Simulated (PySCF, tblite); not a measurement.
# C₁₆H₂₄O₆Rb+: electronic excitations, NMR shifts

What do calculations give for the electronic excitations, NMR shifts of C₁₆H₂₄O₆Rb+ (`[Rb+].c1ccc2c(c1)OCCOCCOCCOCCOCCO2`)?

Programs: tblite 0.8.0 and PySCF 2.14.0, with routines of our own; each step states its level. All values are computed. Atoms count from 0.

## 1. The starting structure

47 atoms, charge 1, multiplicity 1; geometry from: force field, distance geometry or constructed start.

## 2. Optimising the geometry with GFN2-xTB

The job: settings as JSON, then the geometry in Å.

```
{"job": {"kind": "relax", "xc": "GFN2-xTB", "basis": "xTB"}, "charge": 1, "multiplicity": 1}
Rb    -0.523100     0.019200    -2.213500
C      5.241300    -0.198200     0.166800
C      5.065300     1.118300     0.576600
C      3.777100     1.588200     0.851500
C      2.683100     0.722400     0.730900
C      2.855600    -0.620700     0.364000
C      4.150600    -1.066000     0.066200
O      1.735100    -1.397900     0.315700
C      1.943900    -2.819700     0.318700
C      0.617300    -3.536000     0.611900
O     -0.173500    -3.702000    -0.573500
C     -1.059900    -2.616400    -0.842000
C     -2.342300    -2.708300    -0.000500
O     -3.305600    -1.704300    -0.316000
C     -2.859200    -0.381800    -0.006300
C     -4.047500     0.568600     0.090300
O     -3.585500     1.905500     0.297900
C     -3.376700     2.610400    -0.929600
C     -2.287500     3.672800    -0.733200
O     -0.984900     3.106200    -0.950100
C     -0.415300     2.544400     0.227000
C      0.854500     1.785500    -0.157800
O      1.441800     1.225400     1.030700
H      6.240000    -0.566100    -0.058100
H      5.913200     1.790900     0.667300
H      3.620400     2.610800     1.176600
H      4.342200    -2.083800    -0.253600
H      2.326500    -3.131400    -0.656000
H      2.648000    -3.079800     1.114100
H      0.850800    -4.548700     0.958100
H      0.058800    -3.030200     1.399600
H     -0.550400    -1.654800    -0.707000
H     -1.328000    -2.667400    -1.904500
H     -2.808800    -3.682400    -0.185200
H     -2.121500    -2.681800     1.065000
H     -2.311800    -0.370000     0.942900
H     -2.168300    -0.051100    -0.792300
H     -4.693700     0.502400    -0.800300
H     -4.662100     0.282600     0.944100
H     -4.328400     3.101300    -1.183600
H     -3.090900     1.928600    -1.733400
H     -2.403100     4.435300    -1.500700
H     -2.335600     4.153800     0.243400
H     -1.104800     1.857700     0.720800
H     -0.176200     3.342900     0.937000
H      1.544700     2.477600    -0.660800
H      0.606800     0.988600    -0.871700
```

Run with:

```bash
OMP_NUM_THREADS=2 python large_run.py task.json out
```

This one command runs all jobs of the session in turn.

Log:

```text
step      E/eV     max force
  0   -1925.11016    1.521
  1   -1925.23620    0.466
  2   -1925.27486    0.316
  3   -1925.30627    0.354
  4   -1925.33122    0.316
  5   -1925.34770    0.243
  6   -1925.36351    0.234
  7   -1925.37766    0.214
  8   -1925.39050    0.188
  9   -1925.40264    0.208
 10   -1925.41540    0.213
 11   -1925.42881    0.209
 12   -1925.44257    0.247
 13   -1925.45551    0.232
 14   -1925.46662    0.169
 15   -1925.47626    0.173
 16   -1925.48529    0.150
 17   -1925.49501    0.164
 18   -1925.50731    0.191
 19   -1925.52318    0.262
 20   -1925.54162    0.283
 21   -1925.55975    0.228
 22   -1925.57649    0.197
 23   -1925.59373    0.252
 24   -1925.61288    0.284
 25   -1925.63264    0.284
 26   -1925.65010    0.402
 27   -1925.67168    0.437
 28   -1925.69900    0.346
 29   -1925.69655    0.335
 30   -1925.72516    0.270
 31   -1925.76116    0.324
 32   -1925.77930    0.313
 33   -1925.80152    0.306
 34   -1925.82211    0.224
 35   -1925.84453    0.212
 36   -1925.86192    0.240
 37   -1925.89008    0.274
 38   -1925.91426    0.322
 39   -1925.93241    0.313
 40   -1925.94989    0.297
 41   -1925.96642    0.228
 42   -1925.99034    0.195
 43   -1925.99980    0.224
 44   -1926.01337    0.241
 45   -1926.02382    0.176
 46   -1926.03714    0.161
 47   -1926.04849    0.166
 48   -1926.05604    0.223
 49   -1926.06506    0.189
 50   -1926.07377    0.151
 51   -1926.08909    0.163
 52   -1926.09874    0.175
 53   -1926.11322    0.246
 54   -1926.12561    0.215
 55   -1926.13876    0.197
 56   -1926.14967    0.175
 57   -1926.15778    0.203
 58   -1926.16973    0.207
 59   -1926.18180    0.219
 60   -1926.20317    0.213
 61   -1926.21397    0.212
 62   -1926.23246    0.229
 63   -1926.25984    5.976
 64   -1925.96800    1.091
 65   -1926.25468    0.325
 66   -1926.27110    0.187
 67   -1926.28090    0.139
 68   -1926.29587    0.138
 69   -1926.33256    0.235
 70   -1926.35148    0.278
 71   -1926.38772    0.287
 72   -1926.42187    0.240
 73   -1926.44923    0.285
 74   -1926.46819    0.358
 75   -1926.49324    0.305
 76   -1926.52558    0.293
 77   -1926.54444    0.229
 78   -1926.55857    0.258
 79   -1926.58206    0.238
 80   -1926.60328    0.269
 81   -1926.61187    0.181
 82   -1926.62755    0.176
 83   -1926.63456    0.176
 84   -1926.64559    0.192
 85   -1926.65435    0.135
 86   -1926.66367    0.166
 87   -1926.67192    0.153
 88   -1926.68033    0.156
 89   -1926.68849    0.134
 90   -1926.69619    0.162
 91   -1926.70313    0.168
 92   -1926.70991    0.162
 93   -1926.71695    0.153
 94   -1926.72408    0.151
 95   -1926.73082    0.137
 96   -1926.73692    0.148
 97   -1926.74275    0.157
 98   -1926.74896    0.166
 99   -1926.75567    0.153
100   -1926.76230    0.134
101   -1926.76814    0.116
102   -1926.77300    0.099
103   -1926.77724    0.102
104   -1926.78127    0.123
105   -1926.78514    0.111
106   -1926.78856    0.090
107   -1926.79149    0.088
108   -1926.79428    0.095
109   -1926.79725    0.101
110   -1926.80042    0.111
111   -1926.80364    0.118
112   -1926.80673    0.105
113   -1926.80959    0.077
114   -1926.81206    0.073
115   -1926.81411    0.068
116   -1926.81591    0.062
117   -1926.81770    0.063
118   -1926.81959    0.070
119   -1926.82158    0.078
120   -1926.82383    0.087
121   -1926.82656    0.098
122   -1926.82970    0.117
123   -1926.83270    0.098
124   -1926.83507    0.075
125   -1926.83693    0.112
126   -1926.83869    0.091
127   -1926.84052    0.073
128   -1926.84250    0.053
129   -1926.84360    0.058
130   -1926.84519    0.057
131   -1926.84677    0.066
132   -1926.84835    0.057
133   -1926.84964    0.054
134   -1926.85086    0.057
135   -1926.85216    0.059
136   -1926.85365    0.067
137   -1926.85533    0.067
138   -1926.85724    0.065
139   -1926.85945    0.082
140   -1926.86192    0.077
141   -1926.86452    0.074
142   -1926.86734    0.086
143   -1926.87053    0.089
144   -1926.87406    0.100
145   -1926.87755    0.107
146   -1926.88062    0.093
147   -1926.88330    0.101
148   -1926.88564    0.096
149   -1926.88743    0.127
150   -1926.88960    0.078
151   -1926.89211    0.079
152   -1926.89430    0.083
153   -1926.89751    0.086
154   -1926.90067    0.100
155   -1926.90348    0.101
156   -1926.90614    0.106
157   -1926.90929    0.097
158   -1926.91289    0.082
159   -1926.91610    0.089
160   -1926.91932    0.094
161   -1926.92184    0.092
162   -1926.92413    0.085
163   -1926.92654    0.084
164   -1926.92904    0.099
165   -1926.93195    0.087
166   -1926.93484    0.092
167   -1926.93757    0.096
168   -1926.94010    0.093
169   -1926.94270    0.089
170   -1926.94527    0.092
171   -1926.94796    0.090
172   -1926.95068    0.102
173   -1926.95327    0.108
174   -1926.95611    0.096
175   -1926.95910    0.093
176   -1926.96194    0.080
177   -1926.96457    0.085
178   -1926.96731    0.074
179   -1926.96980    0.075
180   -1926.97209    0.077
181   -1926.97414    0.098
182   -1926.97556    0.095
183   -1926.97743    0.096
184   -1926.97898    0.084
185   -1926.98151    0.068
186   -1926.98294    0.070
187   -1926.98541    0.072
188   -1926.98714    0.081
189   -1926.98923    0.074
190   -1926.99127    0.090
191   -1926.99340    0.098
192   -1926.99530    0.081
193   -1926.99712    0.095
194   -1926.99884    0.094
195   -1927.00053    0.065
196   -1927.00227    0.079
197   -1927.00410    0.087
198   -1927.00617    0.082
199   -1927.00828    0.071
200   -1927.01044    0.073
201   -1927.01208    0.068
202   -1927.01431    0.077
203   -1927.01644    0.084
204   -1927.01862    0.096
205   -1927.02089    0.096
206   -1927.02340    0.094
207   -1927.02614    0.088
208   -1927.02842    0.106
209   -1927.03063    0.105
210   -1927.03288    0.088
211   -1927.03605    0.086
212   -1927.03800    0.063
213   -1927.04003    0.082
214   -1927.04152    0.085
215   -1927.04297    0.068
216   -1927.04465    0.066
217   -1927.04650    0.067
218   -1927.04844    0.093
219   -1927.05004    0.096
220   -1927.05212    0.099
221   -1927.05492    0.081
222   -1927.05673    0.065
223   -1927.05866    0.080
224   -1927.06051    0.077
225   -1927.06247    0.074
226   -1927.06501    0.091
227   -1927.06748    0.097
228   -1927.06994    0.104
229   -1927.07199    0.081
230   -1927.07415    0.078
231   -1927.07665    0.096
232   -1927.07927    0.105
233   -1927.08166    0.085
234   -1927.08390    0.068
235   -1927.08640    0.084
236   -1927.08872    0.090
237   -1927.09151    0.076
238   -1927.09376    0.083
239   -1927.09581    0.081
240   -1927.09826    0.077
241   -1927.10154    0.107
242   -1927.10480    0.082
243   -1927.10715    0.085
244   -1927.10904    0.076
245   -1927.11068    0.069
246   -1927.11247    0.062
247   -1927.11399    0.061
248   -1927.11533    0.059
249   -1927.11653    0.049
250   -1927.11767    0.057
251   -1927.11864    0.046
252   -1927.11947    0.060
253   -1927.12039    0.050
254   -1927.12163    0.047
255   -1927.12274    0.045
256   -1927.12383    0.047
257   -1927.12473    0.039
258   -1927.12546    0.042
259   -1927.12611    0.037
260   -1927.12674    0.034
261   -1927.12734    0.039
262   -1927.12784    0.029
263   -1927.12820    0.027
264   -1927.12851    0.027
265   -1927.12884    0.030
266   -1927.12926    0.034
267   -1927.12974    0.042
268   -1927.13025    0.039
269   -1927.13078    0.041
270   -1927.13134    0.041
271   -1927.13196    0.049
272   -1927.13263    0.045
273   -1927.13337    0.044
274   -1927.13414    0.045
275   -1927.13495    0.043
276   -1927.13568    0.040
277   -1927.13639    0.044
278   -1927.13713    0.047
279   -1927.13799    0.046
280   -1927.13885    0.046
281   -1927.13959    0.042
282   -1927.14009    0.031
283   -1927.14048    0.035
284   -1927.14086    0.041
285   -1927.14134    0.044
286   -1927.14187    0.049
287   -1927.14234    0.044
288   -1927.14271    0.033
289   -1927.14303    0.033
290   -1927.14335    0.034
291   -1927.14366    0.026
292   -1927.14392    0.032
293   -1927.14414    0.029
294   -1927.14435    0.024
295   -1927.14454    0.023
296   -1927.14470    0.023
297   -1927.14484    0.022
298   -1927.14497    0.019
```

Step by step:

```tsv
step	energy from step 0 (eV)	largest force (eV/Å)
0	0.0000	1.5214
1	-0.1260	0.4661
2	-0.1647	0.3164
3	-0.1961	0.3541
4	-0.2211	0.3163
5	-0.2375	0.2436
6	-0.2533	0.2336
7	-0.2675	0.2143
8	-0.2803	0.1886
34	-0.7120	0.2243
60	-1.0930	0.2127
86	-1.5535	0.1662
112	-1.6966	0.1042
138	-1.7471	0.0643
164	-1.8189	0.0987
190	-1.8811	0.0908
216	-1.9345	0.0658
242	-1.9946	0.0819
268	-2.0201	0.0395
294	-2.0342	0.0240
295	-2.0344	0.0226
296	-2.0345	0.0230
297	-2.0347	0.0224
298	-2.0348	0.0189
```

Distances of close pairs at the start and the end, largest changes first:

```tsv
bond	before (Å)	after (Å)	change (Å)
Rb0–O16	4.387	2.538	-1.848
Rb0–H46	2.004	3.746	+1.742
Rb0–H30	4.764	3.066	-1.698
Rb0–H36	2.175	3.829	+1.653
Rb0–O22	3.980	2.601	-1.379
Rb0–O13	3.783	2.690	-1.093
Rb0–C15	4.246	3.256	-0.991
Rb0–H31	2.252	3.242	+0.990
```

The next job starts from the end point, and lists it.

## 3. Electronic excitations: TDA CAM-B3LYP/def2-SVP

The job: settings as JSON, then the geometry in Å.

```
{"job": {"kind": "uv", "basis": "def2-SVP", "grid": 1, "kgrid": 0, "vcut": 1.5, "nstates": 8, "ntriplets": 3, "tda": true, "delta": ["ip_vertical"], "pop": true, "xc": "CAM-B3LYP"}, "charge": 1, "multiplicity": 1}
Rb    -0.630566     0.325437    -0.447750
C      5.083182    -0.455576    -0.581359
C      5.054493     0.920361    -0.665842
C      3.887824     1.611166    -0.370548
C      2.742216     0.927524     0.004269
C      2.766838    -0.478897     0.077502
C      3.943024    -1.153815    -0.209723
O      1.578652    -1.089141     0.424722
C      1.663919    -2.436115     0.868064
C      0.304518    -2.888542     1.434163
O     -0.274210    -3.928805     0.687029
C     -0.912916    -3.577929    -0.515074
C     -2.338506    -3.040229    -0.303728
O     -2.418637    -1.672161    -0.668978
C     -3.734646    -1.178311    -0.518767
C     -3.824256     0.233345    -1.073502
O     -3.045081     1.088167    -0.267967
C     -3.135403     2.442764    -0.654203
C     -2.175262     3.240317     0.212210
O     -0.858389     2.878530    -0.143304
C      0.107976     3.368193     0.759321
C      1.485989     2.932981     0.284447
O      1.543254     1.520447     0.332769
H      5.988746    -0.996862    -0.802395
H      5.934640     1.470040    -0.957321
H      3.891632     2.686261    -0.432911
H      3.984710    -2.228721    -0.154491
H      1.919874    -3.106985     0.037575
H      2.437701    -2.517374     1.639504
H      0.442090    -3.313883     2.430024
H     -0.365612    -2.015776     1.513999
H     -0.332219    -2.838827    -1.087655
H     -0.951483    -4.505859    -1.088340
H     -3.051032    -3.616097    -0.908488
H     -2.607837    -3.167618     0.754439
H     -4.442412    -1.817969    -1.062945
H     -4.014615    -1.164928     0.544952
H     -3.464930     0.244152    -2.115603
H     -4.875183     0.551338    -1.062878
H     -4.158419     2.815130    -0.512516
H     -2.856915     2.564041    -1.711859
H     -2.337216     4.315784     0.058390
H     -2.365320     2.999805     1.268868
H     -0.075581     2.967132     1.769346
H      0.074078     4.465309     0.801084
H      2.240657     3.374487     0.946175
H      1.642780     3.288443    -0.743033
```

Level: TDA CAM-B3LYP/def2-SVP, vertical, gas phase, core orbitals frozen in the response, virtual orbitals cut by energy.

Log:

```text
start: PBE on a coarse grid of 163136 points
cycle   1  E = -1096.8335895504  dE =  7.186e-01  |g| = 1.506e+00  |ddm| = 8.049e+00
cycle   2  E = -1095.0638158177  dE =  1.770e+00  |g| = 3.326e+00  |ddm| = 6.109e+00
cycle   3  E = -1097.2642942280  dE = -2.200e+00  |g| = 4.484e-01  |ddm| = 4.666e+00
cycle   4  E = -1097.2889529134  dE = -2.466e-02  |g| = 3.134e-01  |ddm| = 8.205e-01
cycle   5  E = -1097.3117992739  dE = -2.285e-02  |g| = 1.134e-01  |ddm| = 4.570e-01
cycle   6  E = -1097.3150865087  dE = -3.287e-03  |g| = 2.893e-02  |ddm| = 1.729e-01
cycle   7  E = -1097.3152747934  dE = -1.883e-04  |g| = 1.079e-02  |ddm| = 4.358e-02
cycle   8  E = -1097.3153043164  dE = -2.952e-05  |g| = 1.784e-03  |ddm| = 1.269e-02
final grid: 163136 points
cycle   9  E = -1098.0935221223  dE = -1.537e-02  |g| = 1.106e-01  |ddm| = 6.601e-01
cycle  10  E = -1098.0925167236  dE =  1.005e-03  |g| = 1.365e-01  |ddm| = 1.911e-01
cycle  11  E = -1098.0958501430  dE = -3.333e-03  |g| = 1.009e-02  |ddm| = 1.110e-01
cycle  12  E = -1098.0958687762  dE = -1.863e-05  |g| = 6.135e-03  |ddm| = 1.783e-02
cycle  13  E = -1098.0958795137  dE = -1.074e-05  |g| = 1.179e-03  |ddm| = 6.931e-03
cycle  14  E = -1098.0958773152  dE =  2.199e-06  |g| = 2.516e-04  |ddm| = 1.598e-03
cycle  15  E = -1098.0958793478  dE = -2.033e-06  |g| = 8.994e-05  |ddm| = 5.192e-04
converged SCF energy = -1098.0958793478
Vertical ionisation energy (delta-SCF) = 10.8621 eV   <S^2> = 0.769

Static polarisability (au): isotropic 196.585, principal 141.847 216.180 231.729

Singlet excitations
state   eV       nm        f      main configurations
  1   5.4465    227.6   0.03262   H->L+2 0.40, H-1->L+5 0.24, H->L+3 0.21
  2   5.8373    212.4   0.00912   H->L 0.69, H->L+3 0.15
  3   6.2763    197.5   0.10723   H->L+5 0.52, H->L+4 0.17, H-1->L+2 0.14
  4   6.4689    191.7   0.00225   H->L+1 0.84, H->L+8 0.10
  5   6.6599    186.2   0.01487   H-1->L 0.51, H-1->L+2 0.11, H->L+4 0.08
  6   6.8771    180.3   0.00441   H->L+6 0.28, H->L 0.18, H->L+3 0.17
  7   6.9517    178.4   0.00080   H->L+4 0.41, H->L+7 0.18, H-1->L 0.13
  8   7.2169    171.8   0.02165   H->L+6 0.37, H->L+12 0.14, H->L+3 0.14

Triplet excitations (Tamm-Dancoff, eV): 4.0484 4.4948 4.8846
```

It took 3.5 min on 2 threads of Intel Xeon Platinum 8488C, shared host; peak memory 1.6 GiB.

Frontier orbitals and where they lie:

```tsv
orbital	eV	atoms
HOMO−4	-12.65	O19 38 %, O16 25 %
HOMO−3	-12.43	O13 56 %, C12 7 %, H34 6 %
HOMO−2	-11.75	O10 60 %, C12 8 %, C8 7 %
HOMO−1	-11.11	C6 31 %, C3 30 %, C1 9 %
HOMO	-10.32	C2 18 %, C5 17 %, C4 17 %
LUMO	-2.34	Rb0 84 %
LUMO+1	-2.01	Rb0 83 %
LUMO+2	-1.61	Rb0 32 %, C6 16 %, C3 16 %
LUMO+3	-1.56	Rb0 48 %, C3 10 %, C6 10 %
```

With each of the 8 states as a Gaussian band of 0.4 eV half-width at 1/e, the curve within the window shown has maxima at 197 nm (ε 4,800) L/(mol cm). Beyond the last state computed it falls off for lack of states. The curve at chosen wavelengths:

```tsv
nm	ε (L/mol/cm)
165	524
169	897
172	1098
176	1265
179	1441
183	1965
187	2894
190	3714
194	4579
197	4812
201	4478
205	3657
208	2979
212	2259
215	1924
219	1707
223	1624
226	1568
230	1436
233	1285
237	1035
241	771
244	588
248	386
251	270
255	159
```

Further results of this job:

```tsv
property	computed
polarisability (Å³)	29.13
HOMO–LUMO gap (eV)	7.98
−ε(HOMO) (eV)	10.32
```

(Part 1 of 2 ends here.)
